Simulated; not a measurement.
# ZrTiS4: one candidate of a structure search, part 3 of 3

Where does this trial cell of ZrTiS4 go when cell and atoms are let free?

DFT PBE, scalar-relativistic, plane waves, PAW.

## 5. Final relaxation

The end of the coarse run is made exact in the group found at a tolerance of 0.06 Å and reduced to its primitive cell.

File input.yaml:

```yaml
crystal:
  lattice:
    - [6.0357707348, 0.0, 0.0]
    - [0.0, 6.0357707348, 0.0]
    - [0.0, 0.0, 3.2355915361]
  atoms:
    - { symbol: Zr, position: [0.5, 0.5, 0.5], spin: -0.26 }
    - { symbol: Ti, position: [0.0, 0.0, 0.5] }
    - { symbol: S, position: [0.6884102056, 0.0, 0.0] }
    - { symbol: S, position: [0.3115897944, 0.0, 0.0] }
    - { symbol: S, position: [0.0, 0.6884102056, 0.0] }
    - { symbol: S, position: [0.0, 0.3115897944, 0.0] }
basis:
  ecutwfc: 420
kpoints:
  mp_grid: { grid: [6, 6, 12] }
hamiltonian:
  xc: pbe
scf:
  occupations: { method: gaussian, width: 0.1 }
output:
  forces: true
  stress: true
  eigenvalues: true
  populations: true
  write_density: true
  write_potential: true
  elf: true
  volumetric_format: npy
magnetization:
  spin_polarized: true
relax:
  adjacent_minimum: "off"
  f_tol: 0.01
  max_steps: 80
  cell: { stress_tol: 0.05 }
```

On the command line:

```bash
$ dft run input.yaml --threads 1 --pin off --max-ram 2560MiB --backend cpu --events-out ev --progress --plain --runs-dir out
```

Output:

```text
Warning: RAYON_NUM_THREADS=1 ignored (pool sized by the plan → 1); use --threads N
Engine: dft, x86_64-unknown-linux-gnu
Pseudopotentials: kind: paw
Pseudopotential: Zr, paw, valence charge 12, recommended cutoff 420 eV (normal), Zr.paw
Pseudopotential: Ti, paw, valence charge 12, recommended cutoff 420 eV (normal), Ti.paw
Pseudopotential: S, paw, valence charge 6, recommended cutoff 420 eV (normal), S.paw
Functional definition: PBE
  parameter kappa = 0.804
  parameter beta = 0.06672455060314922
  exchange = pbe_x(kappa = kappa, mu = beta*pi^2/3)
  correlation = pbe_c(beta = beta)
Crystal: 6 atoms, lattice volume = 117.874 Å³
Basis set: ecut = 420 eV, 2311 PW (Γ), exchange–correlation on 90×90×48 points (8 copies of the dense FFT grid, shifted against one another)
Bands: 31, of which v1, the nominal top of the filled ones, is band 24 counted from 1 (23 counted from 0)
Symmetry: 16 space group operations
Space group: P4/mmm (ITA 123), of the structure as read, at distance tolerance 4.9e-5 Å
Magnetic group: BNS 123.339 (UNI 999), of the structure as read, at distance tolerance 4.9e-5 Å
k-points: 70 of 432
Non-local potential: Zr, projectors of the file, l = 0: 3, l = 1: 2, l = 2: 2, l = 3: 2
Non-local potential: Ti, projectors of the file, l = 0: 3, l = 1: 2, l = 2: 3, l = 3: 1
Non-local potential: S, projectors of the file, l = 0: 2, l = 1: 2, l = 2: 2
PAW form: soft (Blöchl's): semilocal exchange-correlation on the pseudo side does not see the compensation charge
PAW one-centre angular grid: Zr, 590 points (default); XC on 64 Gauss nodes
PAW one-centre angular grid: Ti, 590 points (default); XC on 64 Gauss nodes
PAW one-centre angular grid: S, 110 points (default); XC on 64 Gauss nodes
Initial density: superposition of atomic densities (chi_scale 0.1, normalization cell, long waves kept (reshape's long-wave potential 0.06 eV rms))
Starting moments: Σ|m| = 0.26 μB on 1 of 6 sites
Initial wavefunctions: pseudopotential atomic-orbital guess
Functional: x = pbe(κ = 0.804, μ = 0.2195149727645171), c = pbe(β = 0.06672455060314922)
SCF iter   1: F=—  HF=-10294.283631 eV  |F-HF|=—  |Δ(HF+E_count)|=         —  Δρ=5.16e-2 (↑5.15e-2 ↓5.16e-2)  dr2=2.91e1  dr2_m=3.99e-4  M=-0.202 μB ∫|m|=0.244 μB  β_m=0.30  ethr=3.10e-3  ⟨swp⟩=5.4  Hψ=18202  notcnv=0
Mixer restart at iter 1: flushing history
preconditioner: auto → Kerker (q_TF=auto, 2.349 Å⁻¹)  [metal: Δε(μ)=0.003 eV  Ē_g=6.384 eV  σ=0.100 eV  W_gap=0.02  n_scr=30 (ndim 8)  ℏωp=19.3 eV  f_vac=0.000  D(μ)=5.26/eV (n_scr^D=38)]
spin=Collinear: Kerker preconditioning applied to the charge; magnetization (m = ρ↑ − ρ↓) channel mixes plain (no charge-response kernel on spin).
SCF iter   2: F=—  HF=-10292.262020 eV  |F-HF|=—  |Δ(HF+E_count)|=    2.02e0  Δρ=2.54e-2 (↑2.54e-2 ↓2.53e-2)  dr2=5.85e0  dr2_m=2.22e-4  M=-0.230 μB ∫|m|=0.257 μB  β_m=0.29  ethr=3.10e-3  ⟨swp⟩=3.1  Hψ=10173  notcnv=0  defer=130
SCF iter   3: F=—  HF=-10291.817824 eV  |F-HF|=—  |Δ(HF+E_count)|=   4.44e-1  Δρ=1.48e-2 (↑1.48e-2 ↓1.47e-2)  dr2=2.33e0  dr2_m=2.20e-4  M=-0.206 μB ∫|m|=0.258 μB  β_m=0.56  ethr=3.10e-3  ⟨swp⟩=2.8  Hψ=6762  notcnv=0  defer=128
SCF iter   4: F=—  HF=-10291.336907 eV  |F-HF|=—  |Δ(HF+E_count)|=   4.81e-1  Δρ=8.74e-3 (↑8.55e-3 ↓8.74e-3)  dr2=8.61e-1  dr2_m=4.97e-4  M=-0.140 μB ∫|m|=0.233 μB  β_m=0.78  ethr=3.10e-3  ⟨swp⟩=3.5  Hψ=9916  notcnv=0  defer=126
SCF iter   5: F=—  HF=-10291.359362 eV  |F-HF|=—  |Δ(HF+E_count)|=   2.25e-2  Δρ=5.02e-3 (↑5.02e-3 ↓4.90e-3)  dr2=1.84e-1  dr2_m=1.48e-4  M=-0.101 μB ∫|m|=0.180 μB  β_m=0.89  ethr=1.79e-3  ⟨swp⟩=2.8  Hψ=7310  notcnv=0  defer=152
SCF iter   6: F=—  HF=-10291.351878 eV  |F-HF|=—  |Δ(HF+E_count)|=         —  Δρ=2.61e-3 (↑2.61e-3 ↓2.19e-3)  dr2=5.27e-2  dr2_m=2.92e-4  M=-0.058 μB ∫|m|=0.120 μB  β_m=0.89  ethr=3.82e-4  ⟨swp⟩=2.1  Hψ=5429  notcnv=0  defer=145
Mixer restart at iter 6: flushing history
SCF iter   7: F=—  HF=-10291.366101 eV  |F-HF|=—  |Δ(HF+E_count)|=   1.42e-2  Δρ=4.84e-3 (↑4.76e-3 ↓4.84e-3)  dr2=1.98e-1  dr2_m=9.80e-5  M=-0.043 μB ∫|m|=0.092 μB  β_m=0.60  ethr=1.10e-4  ⟨swp⟩=2.5  Hψ=8982  notcnv=0  defer=144  recentre
SCF iter   8: F=—  HF=-10291.349825 eV  |F-HF|=—  |Δ(HF+E_count)|=   1.63e-2  Δρ=1.44e-3 (↑1.44e-3 ↓1.20e-3)  dr2=1.40e-2  dr2_m=1.62e-4  M=-0.043 μB ∫|m|=0.093 μB  β_m=0.63  ethr=1.10e-4  ⟨swp⟩=2.2  Hψ=8726  notcnv=0  defer=143
SCF iter   9: F=—  HF=-10291.348785 eV  |F-HF|=—  |Δ(HF+E_count)|=   1.04e-3  Δρ=3.61e-4 (↑2.54e-4 ↓3.61e-4)  dr2=4.22e-4  dr2_m=6.49e-5  M=-0.027 μB ∫|m|=0.063 μB  β_m=0.81  ethr=2.92e-5  ⟨swp⟩=1.7  Hψ=5131  notcnv=0  defer=138
SCF iter  10: F=—  HF=-10291.348872 eV  |F-HF|=—  |Δ(HF+E_count)|=   8.72e-5  Δρ=2.85e-4 (↑2.85e-4 ↓8.98e-5)  dr2=4.80e-4  dr2_m=1.81e-5  M=-0.016 μB ∫|m|=0.037 μB  β_m=0.81  ethr=8.78e-7  ⟨swp⟩=2.0  Hψ=6790  notcnv=0  defer=138
SCF iter  11: F=—  HF=-10291.348946 eV  |F-HF|=—  |Δ(HF+E_count)|=   7.41e-5  Δρ=1.23e-4 (↑1.23e-4 ↓2.74e-5)  dr2=6.73e-5  dr2_m=5.19e-6  M=-0.008 μB ∫|m|=0.021 μB  β_m=0.91  ethr=8.78e-7  ⟨swp⟩=1.7  Hψ=4939  notcnv=0  defer=135
SCF iter  12: F=—  HF=-10291.348964 eV  |F-HF|=—  |Δ(HF+E_count)|=   1.71e-5  Δρ=3.44e-5 (↑2.38e-5 ↓3.44e-5)  dr2=2.00e-6  dr2_m=7.64e-7  M=-0.003 μB ∫|m|=0.008 μB  β_m=0.95  ethr=1.40e-7  ⟨swp⟩=2.0  Hψ=6321  notcnv=0  defer=135
SCF iter  13: F=—  HF=-10291.348965 eV  |F-HF|=—  |Δ(HF+E_count)|=   1.82e-6  Δρ=1.05e-5 (↑1.00e-5 ↓1.05e-5)  dr2=1.57e-7  dr2_m=8.62e-8  M=-0.001 μB ∫|m|=0.002 μB  β_m=0.98  ethr=4.17e-9  ⟨swp⟩=2.0  Hψ=7401  notcnv=0  defer=135
SCF iter  14: F=—  HF=-10291.348966 eV  |F-HF|=—  |Δ(HF+E_count)|=   2.09e-7  Δρ=3.52e-6 (↑3.08e-6 ↓3.52e-6)  dr2=1.23e-7  dr2_m=8.61e-10  M=-0.000 μB ∫|m|=0.000 μB  β_m=0.99  ethr=3.27e-10  ⟨swp⟩=2.0  Hψ=7815  notcnv=0  defer=135
SCF iter  15: F=—  HF=-10291.348966 eV  |F-HF|=—  |Δ(HF+E_count)|=  1.66e-10  Δρ=1.24e-6 (↑8.96e-7 ↓1.24e-6)  dr2=2.38e-8  dr2_m=6.72e-11  M=-0.000 μB ∫|m|=0.000 μB  β_m=0.99  ethr=2.55e-10  ⟨swp⟩=1.8  Hψ=4564  notcnv=0  defer=135
SCF iter  16: F=-10291.348966 eV  HF=-10291.348966 eV  |F-HF|=3.09e-11  |Δ(HF+E_count)|=  2.84e-10  Δρ=1.65e-7 (↑1.32e-7 ↓1.65e-7)  dr2=1.43e-10  dr2_m=9.13e-12  M=-0.000 μB ∫|m|=0.000 μB  ethr=4.95e-11  ⟨swp⟩=9.4  Hψ=24274  notcnv=0
the search or the solves at the SCF's close seem to have found levels that the self-consistency loop had missed (the run counts 4). By its estimate they hold under 1e-12 electrons; where the run keeps them, the occupations were computed again with them
WARN: the starting moments were not kept: the SCF closed with an absolute magnetisation of 4.0e-5 μB, where they sum to 0.26 μB in size (1 site). That is at most 0.1 of that sum. Measured as dr2_m measures the in/out step, that magnetisation stands 1.2e-10 eV from none, at or under the dr2_threshold of 1.0e-7 eV: it is no larger than a step whose dr2_m would equal this threshold. The system may hold no moment; this SCF shows only that its start led to no more than that. To try another start: raise the starting moments (crystal.atoms[].spin, magnetization.per_species, magnetization.initial_magnetization, or on a non-collinear deck that types none of these the spinor_matrix: blocks that start its atoms; where the total moment is fixed, keep their sum and leave initial_magnetization as it is; typed ones take the place of any that the run laid by itself, positive ones on a crystal's lanthanoids without a Hubbard term where scf.initial_density.shell_occupations: [] is typed) or, if the notice of its spin-set hold's release reads "site moments contracting" or "site moments show no strong build", lengthen the hold (scf.mixing.spin_hold: { on: { confirm: 4 } }). Each may lead to a state that holds a moment. A second SCF, from the converged charge density, with the starting moments and any scf.initial_density.shell_occupations laid on it anew, would have followed, and was not run: the deck does not ask for one (magnetization.retry_lost_moments is false, the default). To let it run, set magnetization.retry_lost_moments: true and run the deck again, where that key's refused combinations let it; where memory then withholds it, that run's warning says so.
SCF 1 converged in 16 iterations: F = -10291.348966 eV  dr2 = 1.43e-10
relax step   1: F+E_penalty+E_count = -10291.34896559 eV  Δ(F+E_penalty+E_count) = +0.000e0 eV  max|allowed force component| = 1.490e-2 eV/Å  Δτ_max = 0.0000 Å  P = +0.165 GPa  Ω = 117.874 Å³  (16 SCF iters, dr2 threshold 1.00e-7 eV, accepted)
[... from here on, the SCF cycles and remarks between the steps are left out ...]
relax step   2: F+E_penalty+E_count = -10291.35001044 eV  Δ(F+E_penalty+E_count) = -1.045e-3 eV  max|allowed force component| = 5.488e-2 eV/Å  Δτ_max = 0.0023 Å  P = -0.260 GPa  Ω = 118.362 Å³  energy of the carried Pulay correction = -3.520e-5 eV  (9 SCF iters, dr2 threshold 6.00e-7 eV, accepted)
relax step   3: F+E_penalty+E_count = -10291.35129684 eV  Δ(F+E_penalty+E_count) = -1.286e-3 eV  max|allowed force component| = 3.629e-2 eV/Å  Δτ_max = 0.0014 Å  P = -0.070 GPa  Ω = 118.116 Å³  energy of the carried Pulay correction = -1.748e-5 eV  (8 SCF iters, dr2 threshold 6.00e-7 eV, accepted)
relax step   4: F+E_penalty+E_count = -10291.35136428 eV  Δ(F+E_penalty+E_count) = -6.744e-5 eV  max|allowed force component| = 3.826e-3 eV/Å  Δτ_max = 0.0023 Å  P = -0.215 GPa  Ω = 118.242 Å³  energy of the carried Pulay correction = -2.650e-5 eV  (8 SCF iters, accepted)
relax step   5: F+E_penalty+E_count = -10291.35167516 eV  Δ(F+E_penalty+E_count) = -3.109e-4 eV  max|allowed force component| = 6.498e-3 eV/Å  Δτ_max = 0.0009 Å  P = -0.082 GPa  Ω = 117.985 Å³  energy of the carried Pulay correction = -7.962e-6 eV  (9 SCF iters, dr2 threshold 1.62e-7 eV, accepted)
relax step   6: F+E_penalty+E_count = -10291.35177568 eV  Δ(F+E_penalty+E_count) = -1.005e-4 eV  max|allowed force component| = 7.236e-4 eV/Å  Δτ_max = 0.0014 Å  P = -0.004 GPa  Ω = 117.787 Å³  energy of the carried Pulay correction = +6.316e-6 eV  (8 SCF iters, dr2 threshold 2.76e-8 eV, accepted)
relax step   7: F+E_penalty+E_count = -10291.35176097 eV  Δ(F+E_penalty+E_count) = +1.471e-5 eV  max|allowed force component| = 7.353e-4 eV/Å  Δτ_max = 0.0000 Å  P = -0.004 GPa  Ω = 117.787 Å³  stress off target by 5.58e-3 GPa  SCF on the basis re-selected at this cell (its energy is not comparable with the rows above)  (5 SCF iters)
basis re-selected at this cell: Δ(F+E_penalty+E_count) = +1.471e-5 eV, ΔP = +0.000 GPa vs the last step (what re-selecting the basis moved, of the pressure what is left beyond the Pulay correction that the steps carried, after the strain that the cell walked since its last selection, with what the two solves' SCF thresholds leave and, on support functions, any second-order correction that the steps lacked; it is no measure of the basis error at this ecutwfc). This SCF's stress stands 5.58e-3 GPa from its target on what of the cell is left free (relax.cell.stress_tol is 5.00e-2 GPa) and its largest allowed force component is 7.35e-4 eV/Å (relax.f_tol is 1.00e-2 eV/Å): within both
SCF converged after 5 iterations
Magnetization: -0.0000 μB (24.0000 up, 24.0000 down)
Absolute magnetization: 0.0000 μB (∫|ρ↑−ρ↓|, with the PAW one-centre terms)
Spin contamination: 0.0000 ħ² per cell (⟨S²⟩ above its minimum at these occupations)
Per-site moments (μB) at R_I (Å): [(-1.3646302989441238e-5, 1.3425065702698897), (2.078828296916643e-6, 1.0250897054064243), (7.029917730359521e-7, 0.9320810351776073), (7.02991773060895e-7, 0.9320810351776073), (7.029917730529788e-7, 0.9320810351776073), (7.029917731396488e-7, 0.9320810351776073)]
Free energy (F): -10291.351761 eV
Harris-Foulkes:  -10291.351761 eV  (|F-HF|=4.73e-11)
Internal energy: -10291.334279 eV  (E = F + TS)
E sigma→0 (E₀):  -10291.343020 eV
Entropy (-TS):   -0.017482 eV (-2.914 meV/atom)
Fermi energy:    9.914439 eV
--- Per-component energies (eV) ---
  E_band       = -309.021703
  E_kinetic    = 1028.785186
  E_local      = -2431.568110  (includes V_loc(G=0)·N_el)
  E_nonlocal   = 205.477458
  E_hartree    = 909.927619
  E_xc         = -645.939135
  E_vxc        = -660.673501  (∫ρ·V_xc dr)
  E_paw        = -6402.581924  (= ΣΔE_a)
  E_vpaw       = -270.898186  (= ΣTr[D̂ρ^β])
  E_aug_tail   = 0.000151  (compensation charges beyond the density's cutoff)
  E_ewald      = -2955.435524
  E_smearing   = -0.017482  (= −TS)
  E_closure    = -0.000000  (closes the sum)
  Σ components = -10291.351761   (vs F -10291.351761, Δ=0.00e0)
--- Forces (eV/Å), atoms counted from 1 ---
  atom   1  Zr     0.00000000     0.00000000     0.00000000
  atom   2  Ti     0.00000000     0.00000000     0.00000000
  atom   3  S      0.00073525    -0.00000000     0.00000000
  atom   4  S     -0.00073525     0.00000000     0.00000000
  atom   5  S      0.00000000     0.00073525     0.00000000
  atom   6  S     -0.00000000    -0.00073525     0.00000000
  max |Σ_I F_I| component: 2.78e-17 eV/Å
--- Stress (GPa, compression-positive) ---
       -0.005582       0.000000       0.000000
        0.000000      -0.005582       0.000000
        0.000000       0.000000      -0.002147
  P = ⅓ Tr σ = -0.0044 GPa (-0.044 kbar)
--- Band table (eV; the first three rows and the last of 140) ---
  k-point 0 ↑: bands = ["-47.5132", "-40.7954", "-23.8085", "-23.8085", "-23.7711", "-18.8920", "-18.8920", "-18.2004", "-6.2956", "-4.4738", "-2.7689", "-2.7689", "1.3429", "4.3320", "5.5130", "5.5130", "6.0488", "7.1695", "7.5767", "7.5767", "7.6349", "8.5221", "8.8285", "10.1082", "10.3133", "10.3133", "10.4178", "10.4630", "11.0124", "11.5861", "11.5861"]
[... 3 lines left out ...]
--- Relaxed structure (6 steps of the walk, 6 accepted, 1 SCFs on fresh bases) ---
  F+E_penalty+E_count = -10291.35176097 eV   max|allowed force component| = 7.353e-4 eV/Å   (the final SCF, on the basis selected at the relaxed cell)
  cell:  # Å, volume = 117.7869 Å³
    - [6.015923887990429, 2.2226518608675316e-34, 0.0]
    - [2.2226518608675316e-34, 6.015923887990429, 0.0]
    - [0.0, 0.0, 3.2545613824724597]
  atoms:
    - { symbol: Zr, position: [0.5, 0.5, 0.5] }
    - { symbol: Ti, position: [3.592588983655062e-20, -8.981472459137651e-21, 0.5] }
    - { symbol: S, position: [0.6878007792635281, -8.981472459137653e-21, 0.0] }
    - { symbol: S, position: [0.31219922073647205, -8.981472459137648e-21, 0.0] }
    - { symbol: S, position: [3.592588983655058e-20, 0.6878007792635281, 0.0] }
    - { symbol: S, position: [3.5925889836550605e-20, 0.31219922073647205, 0.0] }
--- Löwdin populations: 6 sites ---
  site symbol       q [e]    m [muB]
     0     Zr     11.3416    -0.0000
     1     Ti     11.4927     0.0000
     2      S      6.1671     0.0000
     3      S      6.1671     0.0000
     4      S      6.1671     0.0000
     5      S      6.1671     0.0000
  spilling = 0.010360 (of n_electrons = 48.000000)
```

Run time: 11 min. Hardware: 1 thread of Intel Xeon at 2.50GHz (Skylake/Cascade Lake), shared host; peak memory 0.73 GiB.

Step by step:

```
step  energy from step 1 (eV/cell)  largest force component (eV/Å)  pressure (GPa)  volume (Å³)
   1                        0.0000                          0.0149            0.16       117.87
   2                       -0.0010                          0.0549           -0.26       118.36
   3                       -0.0023                          0.0363           -0.07       118.12
   4                       -0.0024                          0.0038           -0.21       118.24
   5                       -0.0027                          0.0065           -0.08       117.98
   6                       -0.0028                          0.0007            0.00       117.79
   7                       -0.0028                          0.0007            0.00       117.79
```

Step 1 is the start. Step 7 repeats the geometry before it on a plane-wave basis chosen anew for that cell, so its energy need not be comparable with the rows above.

|  | before | after | change |
| --- | --- | --- | --- |
| a (Å) | 6.036 | 6.016 | -0.3 % |
| b (Å) | 6.036 | 6.016 | -0.3 % |
| c (Å) | 3.236 | 3.255 | +0.6 % |
| volume (Å³/atom) | 19.65 | 19.63 | -0.1 % |
| shortest distance (Å) | 2.274 | 2.260 | -0.7 % |
| space group (0.01 Å) | P4/mmm | P4/mmm | same |

The run keeps the 16 symmetry operations of the start, so it could not have lowered the symmetry.

Per atom:

```
atom  Löwdin electrons
 Zr1             11.34
 Ti2             11.49
  S3              6.17
  S4              6.17
  S5              6.17
  S6              6.17
```

The Löwdin counts miss 0.50 of the 48 electrons, which the atomic orbitals do not span, so they are no charges.

Density in a lattice plane of the grid's cell (edges 6.02 and 3.25 Å, at 1.000 of the third edge), which holds Ti and S.

Values in e/Å³, 6 rows by 12 columns:
```
 0.28  0.29  0.57  1.15  1.14  0.76  0.40  0.76  1.14  1.15  0.57  0.29
 4.63  1.79  0.35  0.41  0.40  0.21  0.12  0.21  0.40  0.41  0.35  1.79
10.09  5.18  0.34  0.16  0.13  0.07  0.05  0.07  0.13  0.16  0.34  5.18
 4.63  1.79  0.35  0.41  0.40  0.21  0.12  0.21  0.40  0.41  0.35  1.79
 0.28  0.29  0.57  1.15  1.14  0.76  0.40  0.76  1.14  1.15  0.57  0.29
 0.18  0.26  0.73  0.78  0.19  1.06  0.67  1.06  0.19  0.78  0.73  0.26
```
Columns run along the first of these edges and rows up along the second, over one cell in 12 and 6 even steps from the bottom left corner. Atoms in the plane (fractional): Ti at (0.00, 0.50), S at (0.69, 0.00), S at (0.31, 0.00).

ELF in the same plane.

Values, 6 rows by 12 columns:
```
0.09 0.17 0.71 0.85 0.77 0.77 0.43 0.77 0.77 0.85 0.71 0.17
0.59 0.47 0.22 0.74 0.76 0.46 0.14 0.46 0.76 0.74 0.22 0.47
0.00 0.59 0.12 0.16 0.13 0.05 0.02 0.05 0.13 0.16 0.12 0.59
0.59 0.47 0.22 0.74 0.76 0.46 0.14 0.46 0.76 0.74 0.22 0.47
0.09 0.17 0.71 0.85 0.77 0.77 0.43 0.77 0.77 0.85 0.71 0.17
0.24 0.35 0.73 0.26 0.04 0.73 0.61 0.73 0.04 0.26 0.73 0.35
```
Columns run along the first of these edges and rows up along the second, over one cell in 12 and 6 even steps from the bottom left corner. Atoms in the plane (fractional): Ti at (0.00, 0.50), S at (0.69, 0.00), S at (0.31, 0.00).

Both are smooth fields of the valence electrons: close to the nuclei they are not physical.

The highest ELF values outside the cores: 0.91 on the S–Ti line, 0.8 Å from S; 0.86 beside S, off the lines to its neighbours, 0.8 Å from S; 0.56 on the Zr–Zr line, 1.6 Å from Zr.

## 6. Results

This closing draws on all 3 parts. Changes of volume or cell count from the first structure of part 1.

| quantity | value |
| --- | --- |
| symmetry at the end (tolerance 0.05 Å) | space group P4/mmm (No. 123) |
| conventional cell | a = 6.016 Å, b = 6.016 Å, c = 3.255 Å, α = 90.00°, β = 90.00°, γ = 90.00° |
| volume | 19.63 Å³/atom |
| energy over the elements | +0.07 eV/atom |
| gap on the mesh | none (metal) |

The space group P4/mmm (No. 123) is kept, and the volume per atom shrinks by 21.7 % from the first guess. The formation energy is positive, so the separate elements lie lower. No finished test with a distortion of lower symmetry is shown, so the end may be a saddle point. Other magnetic orders were not searched.
